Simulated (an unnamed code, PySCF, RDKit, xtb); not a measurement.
# MoSClOF: ranking a sample of isomers

Which of a sample of isomers of MoSClOF is the most stable in the gas at 298.15 K, and what are its properties? The sample is small against all isomers, and the most stable one of this formula need not be in it. One structure proposed beforehand is put among the starts (marked given), to see whether the search confirms or beats it.

The funnel: GFN2-xTB relaxations, single points with a density functional, relaxations at PBE0-D4/def2-SVP, harmonic vibrations, and a last energy at a higher level. All values are calculated.

1 further run of the same task is left out (set aside as unsound or not needed).

## 1. Possible bonding patterns

Isomers were drawn by moving bonds and hydrogen atoms under normal valences; this is a sample, not all of them. O–O, O–halogen and N–halogen bonds and N–N–N chains are not drawn. That gives 1 candidate.

| label | SMILES | spin |
| --- | --- | --- |
| c201 | [O]=[Mo]([F])(=[S])[Cl] | singlet |

Candidates are built by distance geometry, with a force field where one applies, in up to four conformers (letters a to d). 4 more come from a given structure, shaken or with two atoms exchanged.

## 2. Cheap relaxation of all starts

All 6 starts are relaxed the same way. One of them, c201b (drawn by moving bonds, embedded by distance geometry and UFF), in full:

start.xyz

```xyz
5
c201b
Cl    -3.670213    -1.767136     0.934272
F     -2.015120    -0.650719    -2.084448
Mo    -1.908322    -0.516019    -0.074223
O     -2.095579     1.269498     0.394496
S     -0.089248    -1.219184     0.556134
```

Command:

```console
$ xtb start.xyz --gfn 2 --opt
```

Standard output, cut to the lines that bear on the results:

```text
* xtb version 6.7.1
[...]
          :  # basis functions                  38          :
[...]
          :  # electrons                        32          :
[...]
          :  Hamiltonian                  GFN2-xTB          :
[...]
          :  net charge                          0          :
          :  unpaired electrons                  0          :
[...]
   *** convergence criteria satisfied after 21 iterations ***
[...]
   *** GEOMETRY OPTIMIZATION CONVERGED AFTER 11 ITERATIONS ***
[...]
   *** convergence criteria satisfied after 3 iterations ***
[...]
         ::                     SUMMARY                     ::
         :::::::::::::::::::::::::::::::::::::::::::::::::::::
         :: total energy             -18.808531698627 Eh    ::
         :: gradient norm              0.000187480008 Eh/a0 ::
         :: HOMO-LUMO gap              2.259359008040 eV    ::
         ::.................................................::
         :: SCC energy               -18.865853672152 Eh    ::
         :: -> isotropic ES            0.094652453569 Eh    ::
         :: -> anisotropic ES         -0.000597346222 Eh    ::
         :: -> anisotropic XC          0.004562276436 Eh    ::
         :: -> dispersion             -0.005218780512 Eh    ::
         :: repulsion energy           0.057321973525 Eh    ::
         :: add. restraining           0.000000000000 Eh    ::
         :: total charge               0.000000000000 e     ::
         :::::::::::::::::::::::::::::::::::::::::::::::::::::
[...]
        16        2.0000           -0.4272849             -11.6270 (HOMO)
        17                         -0.3442550              -9.3677 (LUMO)
[...]
     #   Z          covCN         q      C6AA      α(0)
     1  17          0.841    -0.035   100.207    15.314
     2   9          0.736    -0.257    11.847     4.065
     3  42          3.299     0.930   346.470    44.784
     4   8          0.804    -0.429    22.286     6.328
     5  16          0.921    -0.209   147.949    20.573
[...]
     #   Z sym  total        # sym  WBO       # sym  WBO       # sym  WBO
 ---------------------------------------------------------------------------
     1  17      1.667 --     3      1.390     5      0.126
     2   9      1.303 --     3      1.102
     3  42      6.883 --     5      2.240     4      2.150     1      1.390
                             2      1.102
     4   8      2.433 --     3      2.150     5      0.131
     5  16      2.580 --     3      2.240     4      0.131     1      0.126
 ---------------------------------------------------------------------------
[...]
molecular dipole:
                 x           y           z       tot (Debye)
 q only:       -0.548      -0.757       0.133
   full:       -1.391      -0.923      -0.351       4.336
molecular quadrupole (traceless):
[...]
          | TOTAL ENERGY              -18.808531698627 Eh   |
          | GRADIENT NORM               0.000187480008 Eh/α |
          | HOMO-LUMO GAP               2.259359008040 eV   |
           -------------------------------------------------
[...]
```

## 3. What the search left

6 of the 6 relaxations converged; 4 ended on a minimum already found. 2 distinct structures remain:

| label | start | SMILES after | spin | energy (kcal/mol) |
| --- | --- | --- | --- | --- |
| c201b | drawn | [O]=[Mo]([F])(=[S])[Cl] | singlet | 0.0 |
| c168 | altered | [O]=[Mo]([F])(=[S])[Cl] | triplet | 43.4 |

GFN2-xTB has no spin polarisation, so it can't rank spin states and is rough for open shells.

## 4. Single points on the low minima

A choice of the minima (the low ones first, few conformers of a pattern, up to a cap) and the lowest that fell apart get a single point at r2SCAN-D4/def2-SVP on the tight-binding geometry, and one at HF/STO-3G for comparison. The first, c201b:

input.yaml

```yaml
crystal:
  periodic: [false, false, false]
  atoms:
    - {symbol: Cl, position_ang: [-3.514422, -1.638710, 0.820222]}
    - {symbol: F, position_ang: [-2.020941, -0.678689, -1.885404]}
    - {symbol: Mo, position_ang: [-2.006897, -0.445902, -0.119901]}
    - {symbol: O, position_ang: [-2.117354, 1.109310, 0.378660]}
    - {symbol: S, position_ang: [-0.118868, -1.229569, 0.532654]}
basis:
  gaussian: {orbitals: def2-SVP}
scf: {lower_state_search: "off"}
output: {orbitals: {seedname: orbitals}}
hamiltonian: {xc: {name: r2SCAN}, dispersion: d4}
```

Command:

```console
$ dft run input.yaml --threads 2 --pin off --max-ram 5220MiB --events-out events.jsonl --progress --plain --runs-dir runs
```

Standard output, cut to the lines that bear on the results:

```text
Warning: RAYON_NUM_THREADS=2 ignored (pool sized by the plan → 2); use --threads N
Functional definition: r2SCAN
  name "r2SCAN"
[...]
994 factors; their error is unknown
[...]
mean field -29969.38550890 eV, -1101.3546034730 hartree, gradient 8.2e-6 eV, S^2 0.000000; 0 other end points of the search recorded, 0 dependent functions left out
reference -29969.38553335 eV, -1101.3546043713 hartree; 32, 32 occupied and 63, 63 virtual orbitals, 994 factors
Total energy: -29969.42914983 eV, -1101.3562072476 hartree
Checks for a lower state left out: stability, starts, cluster_reference, orbital_swaps, neighbouring_geometries, increment
```

It took 3 s on 2 threads of Arm Neoverse V1, shared host.

Relative energies in kcal/mol, each column from its lowest structure that stays in one piece:

| label | SMILES | spin | GFN2-xTB | HF/STO-3G | r2SCAN-D4/def2-SVP |
| --- | --- | --- | --- | --- | --- |
| c201b | [O]=[Mo]([F])(=[S])[Cl] | singlet | 0.0 | 0.0 | 0.0 |
| c168 | [O]=[Mo]([F])(=[S])[Cl] | triplet | 43.4 | 36.6 | 67.5 |

## 5. Third filter: density-functional geometries

2 candidates are relaxed at PBE0-D4/def2-SVP (chosen among the lowest in one piece, with other spins of them). The first, c201b:

Changes to input.yaml since step 4:

```diff
@@ -9,5 +9,10 @@
 basis:
-  gaussian: {orbitals: def2-SVP}
-scf: {lower_state_search: "off"}
-output: {orbitals: {seedname: orbitals}}
-hamiltonian: {xc: {name: r2SCAN}, dispersion: d4}
+  gaussian:
+    orbitals: def2-SVP
+hamiltonian:
+  xc: {name: PBE0}
+  dispersion: d4
+scf:
+  lower_state_search: "off"
+relax:
+  f_tol: 0.003
```

Command:

```console
$ dft run input.yaml --threads 2 --pin off --max-ram 5220MiB --events-out events.jsonl --progress --plain --runs-dir runs
```

Standard output, cut to the lines that bear on the results:

```text
Warning: RAYON_NUM_THREADS=2 ignored (pool sized by the plan → 2); use --threads N
[...]
Functional definition: PBE0
  name "PBE0"
[...]
983 factors; integrals over basis functions are off by at most 1.4e-4 eV
[...]
mean field -29958.25633737 eV, -1100.9456139629 hartree, gradient 3.0e-6 eV, S^2 0.000000; 0 other end points of the search recorded, 0 dependent functions left out
[...]
reference -29958.25638829 eV, -1100.9456158340 hartree; 32, 32 occupied and 63, 63 virtual orbitals, 983 factors
relax step   1: F+E_penalty+E_count = -29958.42784991 eV  Δ(F+E_penalty+E_count) = +0.000e0 eV  max|allowed force component| = 3.137e0 eV/Å  Δτ_max = 0.0000 Å  (19 SCF iters, accepted)
[...]
relax step   6: F+E_penalty+E_count = -29958.67958711 eV  Δ(F+E_penalty+E_count) = -1.918e-5 eV  max|allowed force component| = 4.227e-3 eV/Å  Δτ_max = 0.0011 Å  (17 SCF iters, accepted)
[...]
relax step   7: F+E_penalty+E_count = -29958.67958740 eV  Δ(F+E_penalty+E_count) = -2.844e-7 eV  max|allowed force component| = 1.289e-4 eV/Å  Δτ_max = 0.0001 Å  (14 SCF iters, accepted)
Total energy: -29958.67963819 eV, -1100.9611699809 hartree
Atom 0 at    -3.588919    -1.676431     0.885510 Å, force    -0.000022     0.000023    -0.000024 eV/Å
Atom 1 at    -2.027941    -0.615379    -1.951294 Å, force    -0.000011    -0.000003    -0.000046 eV/Å
Atom 2 at    -1.964045    -0.490467    -0.122446 Å, force     0.000107    -0.000052     0.000129 eV/Å
Atom 3 at    -2.089310     1.090524     0.352222 Å, force     0.000006    -0.000036    -0.000008 eV/Å
Atom 4 at    -0.108267    -1.191807     0.562239 Å, force    -0.000080     0.000068    -0.000052 eV/Å
Dipole moment:    -0.050593    -0.147973    -0.002868 e Å
Checks for a lower state left out: stability, starts, cluster_reference, orbital_swaps, neighbouring_geometries, increment
```

Wall time 19 s (2 threads of Arm Neoverse V1, shared host).

Energy change by step (eV): 0.0000, -0.2143, -0.2412, -0.2511, -0.2517, -0.2517, -0.2517.

After the run. Bond lengths: Cl1–Mo3 2.250 Å, F2–Mo3 1.834 Å, Mo3–O4 1.655 Å, Mo3–S5 2.099 Å. Angles: Cl1–Mo3–F2 112.7°, Cl1–Mo3–O4 108.7°, Cl1–Mo3–S5 108.4°, F2–Mo3–O4 110.4°, F2–Mo3–S5 109.5°, O4–Mo3–S5 107.0°.

## 6. Ranking at PBE0-D4/def2-SVP

| label | spin | r2SCAN-D4/def2-SVP (kcal/mol) | PBE0-D4/def2-SVP, relaxed (kcal/mol) | time |
| --- | --- | --- | --- | --- |
| c201b | singlet | 0.0 | 0.0 | 19 s |
| c168 | triplet | 67.5 | 39.6 | 2.2 min |

c201b: Bond lengths: Cl1–Mo3 2.250 Å, F2–Mo3 1.834 Å, Mo3–O4 1.655 Å, Mo3–S5 2.099 Å. Angles: Cl1–Mo3–F2 112.7°, Cl1–Mo3–O4 108.7°, Cl1–Mo3–S5 108.4°, F2–Mo3–O4 110.4°, F2–Mo3–S5 109.5°, O4–Mo3–S5 107.0°.

c168: Bond lengths: Cl1–Mo3 2.274 Å, F2–Mo3 1.848 Å, Mo3–O4 1.651 Å, Mo3–S5 2.308 Å. Angles: Cl1–Mo3–F2 117.3°, Cl1–Mo3–O4 112.5°, Cl1–Mo3–S5 82.9°, F2–Mo3–O4 120.6°, F2–Mo3–S5 110.3°, O4–Mo3–S5 105.8°.

## 7. Harmonic analysis of the finalists

The lowest few in one piece go on as finalists. Harmonic vibrations at PBE0-D4/def2-SVP test each finalist and give the zero-point energy and the thermal terms. The first, c201b:

input.yaml

```yaml
crystal:
  periodic: [false, false, false]
  atoms:
    - {symbol: Cl, position_ang: [-3.588919, -1.676431, 0.885510]}
    - {symbol: F, position_ang: [-2.027941, -0.615379, -1.951294]}
    - {symbol: Mo, position_ang: [-1.964045, -0.490467, -0.122446]}
    - {symbol: O, position_ang: [-2.089310, 1.090524, 0.352222]}
    - {symbol: S, position_ang: [-0.108267, -1.191807, 0.562239]}
basis:
  gaussian: {orbitals: def2-SVP}
hamiltonian: {xc: pbe0, dispersion: d4}
scf: {lower_state_search: "off"}
phonons: {}
```

Command:

```console
$ dft run input.yaml --threads 2 --pin off --max-ram 5220MiB --events-out events.jsonl --progress --plain --runs-dir runs
```

Standard output, cut to the lines that bear on the results:

```text
Warning: RAYON_NUM_THREADS=2 ignored (pool sized by the plan → 2); use --threads N
[... 2 set-up lines as earlier in the session ...]
[...]
982 factors; integrals over basis functions are off by at most 1.5e-4 eV
[...]
mean field -29958.51101199 eV, -1100.9549730824 hartree, gradient 7.8e-6 eV, S^2 0.000000; 0 other end points of the search recorded, 0 dependent functions left out
[...]
reference -29958.51106267 eV, -1100.9549749450 hartree; 32, 32 occupied and 63, 63 virtual orbitals, 982 factors
[...]
982 factors; integrals over basis functions are off by at most 1.5e-4 eV
mean field -29958.51093828 eV, -1100.9549703736 hartree, gradient 2.1e-6 eV, S^2 0.000000; 0 other end points of the search recorded, 0 dependent functions left out
[...]
reference -29958.51098897 eV, -1100.9549722364 hartree; 32, 32 occupied and 63, 63 virtual orbitals, 982 factors
[...]
982 factors; integrals over basis functions are off by at most 1.5e-4 eV
[...]
reference -29958.51103880 eV, -1100.9549740679 hartree; 32, 32 occupied and 63, 63 virtual orbitals, 982 factors
Total energy: -29958.67961463 eV, -1100.9611691153 hartree
Atom 0 at    -3.588919    -1.676431     0.885510 Å, force    -0.000104    -0.000101    -0.000080 eV/Å
Atom 1 at    -2.027941    -0.615379    -1.951294 Å, force    -0.000103    -0.000149     0.000010 eV/Å
Atom 2 at    -1.964045    -0.490467    -0.122446 Å, force     0.000319     0.000095     0.000059 eV/Å
Atom 3 at    -2.089310     1.090524     0.352222 Å, force    -0.000040     0.000170     0.000068 eV/Å
Atom 4 at    -0.108267    -1.191807     0.562239 Å, force    -0.000072    -0.000015    -0.000057 eV/Å
Dipole moment:    -0.050592    -0.147975    -0.002868 e Å
Vibrations: 142.43 162.49 200.22 241.58 295.56 434.01 594.12 726.15 1076.21 cm⁻¹, zero-point energy 0.240081 eV
Checks for a lower state left out: stability, starts, cluster_reference, orbital_swaps, neighbouring_geometries, increment
```

Wall time 64 s (2 threads of Arm Neoverse V1, shared host).

## 8. Zero-point energy and free-energy terms

At 298.15 K and 1 atm, ideal gas, rigid rotor and harmonic oscillator:

| label | SMILES | spin | point group | lowest mode (cm⁻¹) | zero-point (kcal/mol) | G − E (kcal/mol) |
| --- | --- | --- | --- | --- | --- | --- |
| c201b | [O]=[Mo]([F])(=[S])[Cl] | singlet | C1 | 142 | 5.5 | -15.0 |
| c168 | [O]=[Mo]([F])(=[S])[Cl] | triplet | C1 | 94 | 4.9 | -16.9 |

Chiral structures get −RT ln 2 for their mirror image.

## 9. Last filter: a higher level

Each finalist gets a single point at CCSD(T)/def2-SVP + MP2/def2-TZVPP - MP2/def2-SVP.

c201b, CCSD(T)/def2-SVP:

input.yaml

```yaml
basis:
  gaussian:
    orbitals: def2-SVP
crystal:
  periodic: [false, false, false]
  atoms:
    - symbol: Cl
      position_ang: [-3.588919, -1.676431, 0.885510]
    - symbol: F
      position_ang: [-2.027941, -0.615379, -1.951294]
    - symbol: Mo
      position_ang: [-1.964045, -0.490467, -0.122446]
    - symbol: O
      position_ang: [-2.089310, 1.090524, 0.352222]
    - symbol: S
      position_ang: [-0.108267, -1.191807, 0.562239]
correlation:
  method: ccsd_t
  frozen_orbitals: {Mo: 0, O: 1, S: 5, Cl: 5, F: 1}
```

Command:

```console
$ dft run input.yaml --threads 2 --pin off --max-ram 5220MiB --events-out events.jsonl --progress --plain --runs-dir runs
```

Standard output, cut to the lines that bear on the results:

```text
Warning: RAYON_NUM_THREADS=2 ignored (pool sized by the plan → 2); use --threads N
Functional definition: HF
  name "HF"
[...]
899 factors; integrals over basis functions are off by at most 1.0e-3 eV
[...]
mean field -29892.18930532 eV, -1098.5176953170 hartree, gradient 2.7e-6 eV, S^2 0.000000; 1 other end points of the search recorded, 0 dependent functions left out; unrestricted orbitals would lower it
[...]
12 core orbitals not correlated: weight in the atoms' cores, before any rotation towards them, 1.000 or more for the frozen orbitals, at most 0.000 for the correlated occupied ones
reference -29892.18930532 eV, -1098.5176953170 hartree; 20, 20 occupied and 63, 63 virtual orbitals, 899 factors
second order -30.26448397 eV of doubles, -0.00000000 eV of singles
cycle   1  -25.84783568 eV  change     4.4e0 eV  update   3.5e-1
[...]
cycle  15  -28.30269921 eV  change   -2.7e-7 eV  update   9.4e-6
perturbative correction -1.62702183 eV, -0.0597919493 hartree
Total energy: -29922.11902636 eV, -1099.6175922781 hartree
```

Run time: 16 s. Hardware: 2 threads of Arm Neoverse V1, shared host.

## 10. c201b at MP2/def2-TZVPP

Changes to input.yaml since step 9:

```diff
@@ -1,4 +1 @@
-basis:
-  gaussian:
-    orbitals: def2-SVP
 crystal:
@@ -16,4 +13,7 @@
       position_ang: [-0.108267, -1.191807, 0.562239]
+basis:
+  gaussian:
+    orbitals: def2-TZVPP
 correlation:
-  method: ccsd_t
+  method: mp2
   frozen_orbitals: {Mo: 0, O: 1, S: 5, Cl: 5, F: 1}
```

Command:

```console
$ dft run input.yaml --threads 2 --pin off --max-ram 5220MiB --events-out events.jsonl --progress --plain --runs-dir runs
```

Standard output:

```text
Warning: RAYON_NUM_THREADS=2 ignored (pool sized by the plan → 2); use --threads N
[... 2 set-up lines as earlier in the session ...]
  exchange = exact_x
  correlation = 0
1299 factors; integrals over basis functions are off by at most 8.7e-4 eV
mean field evaluation 1: about -29896.2417 eV, gradient 7.5e1 eV
mean field evaluation 2: about -29896.5954 eV, gradient 7.5e1 eV
mean field evaluation 4: about -29907.1205 eV, gradient 9.9e0 eV
mean field evaluation 8: about -29907.3251 eV, gradient 1.2e0 eV
mean field evaluation 16: about -29907.3359 eV, gradient 2.7e-6 eV
mean field -29907.33593133 eV, -1099.0743235561 hartree, gradient 3.0e-6 eV, S^2 0.000000; 1 other end points of the search recorded, 0 dependent functions left out; unrestricted orbitals would lower it
12 core orbitals not correlated: weight in the atoms' cores, before any rotation towards them, 1.000 or more for the frozen orbitals, at most 0.000 for the correlated occupied ones
reference -29907.33593133 eV, -1099.0743235561 hartree; 20, 20 occupied and 170, 170 virtual orbitals, 1299 factors
second order -40.26353832 eV of doubles, -0.00000000 eV of singles
Total energy: -29947.59946966 eV, -1100.5539812979 hartree
```

Wall time 9.3 s (2 threads of Arm Neoverse V1, shared host).

## 11. c168 at CCSD(T)/def2-SVP

input.yaml

```yaml
crystal:
  periodic: [false, false, false]
  atoms:
    - {symbol: Cl, position_ang: [-0.413625, 1.911521, -0.721178]}
    - {symbol: F, position_ang: [1.590397, -0.926161, -0.113202]}
    - {symbol: Mo, position_ang: [0.024305, -0.053580, 0.335055]}
    - {symbol: O, position_ang: [-0.536356, -0.075743, 1.887672]}
    - {symbol: S, position_ang: [-1.718650, -0.814064, -0.972657]}
basis:
  gaussian:
    orbitals: def2-SVP
magnetization:
  spin_polarized: true
  initial_magnetization: 2
correlation:
  method: ccsd_t
  frozen_orbitals: {Mo: 0, O: 1, S: 5, Cl: 5, F: 1}
scf:
  omitted_lower_state_checks: [cluster_reference]
```

Command:

```console
$ dft run input.yaml --threads 2 --pin off --max-ram 5220MiB --events-out events.jsonl --progress --plain --runs-dir runs
```

Standard output, cut to the lines that bear on the results:

```text
Warning: RAYON_NUM_THREADS=2 ignored (pool sized by the plan → 2); use --threads N
[... 2 set-up lines as earlier in the session ...]
[...]
901 factors; integrals over basis functions are off by at most 8.4e-4 eV
[...]
mean field -29892.17261926 eV, -1098.5170821155 hartree, gradient 2.7e-6 eV, S^2 2.068112; 13 other end points of the search recorded, 0 dependent functions left out
12 core orbitals not correlated: weight in the atoms' cores, before any rotation towards them, 1.000 or more for the frozen orbitals, at most 0.000 for the correlated occupied ones
reference -29892.17261926 eV, -1098.5170821155 hartree; 21, 19 occupied and 62, 64 virtual orbitals, 901 factors
second order -27.24306151 eV of doubles, -0.00000000 eV of singles
cycle   1  -24.87822846 eV  change     2.4e0 eV  update   2.8e-1
[...]
cycle  24  -26.71012373 eV  change    4.9e-5 eV  update   3.9e-5
perturbative correction -1.27885939 eV, -0.0469972156 hartree
Total energy: -29920.16160237 eV, -1099.5456582733 hartree
Checks for a lower state left out: cluster_reference
```

Run time: 84 s. Hardware: 2 threads of Arm Neoverse V1, shared host; peak memory 0.86 GiB.

For c201b the log finds that unrestricted Hartree-Fock orbitals lie lower, a sign to watch the closed-shell reference there.

## 12. Putting it together

Energies in kcal/mol from c201b; G adds the thermal terms to the CCSD(T)/def2-SVP + MP2/def2-TZVPP - MP2/def2-SVP energy. The columns left of the relaxed level are at the tight-binding geometries.

| label | SMILES | spin | HF/STO-3G | r2SCAN-D4/def2-SVP | PBE0-D4/def2-SVP | HF/def2-SVP | MP2/def2-SVP | CCSD(T)/def2-SVP + MP2/def2-TZVPP - MP2/def2-SVP | G | share at equilibrium | T1 |
| --- | --- | --- | --- | --- | --- | --- | --- | --- | --- | --- | --- |
| c201b | [O]=[Mo]([F])(=[S])[Cl] | singlet | 0.0 | 0.0 | 0.0 | 0.0 | 0.0 | 0.0 | 0.0 | 100.0 % | 0.023 |
| c168 | [O]=[Mo]([F])(=[S])[Cl] | triplet | 36.6 | 67.5 | 39.6 | 0.4 | 70.1 | 45.3 | 43.4 | < 0.1 % | 0.035 |

Lowest found: c201b, `[O]=[Mo]([F])(=[S])[Cl]`, a singlet of point group C1. Bond lengths: Cl1–Mo3 2.250 Å, F2–Mo3 1.834 Å, Mo3–O4 1.655 Å, Mo3–S5 2.099 Å. Angles: Cl1–Mo3–F2 112.7°, Cl1–Mo3–O4 108.7°, Cl1–Mo3–S5 108.4°, F2–Mo3–O4 110.4°, F2–Mo3–S5 109.5°, O4–Mo3–S5 107.0°.

```xyz
5

Cl   -3.5889   -1.6764    0.8855
F    -2.0279   -0.6154   -1.9513
Mo   -1.9640   -0.4905   -0.1224
O    -2.0893    1.0905    0.3522
S    -0.1083   -1.1918    0.5622
```

(Continued in part 2 of 2.)
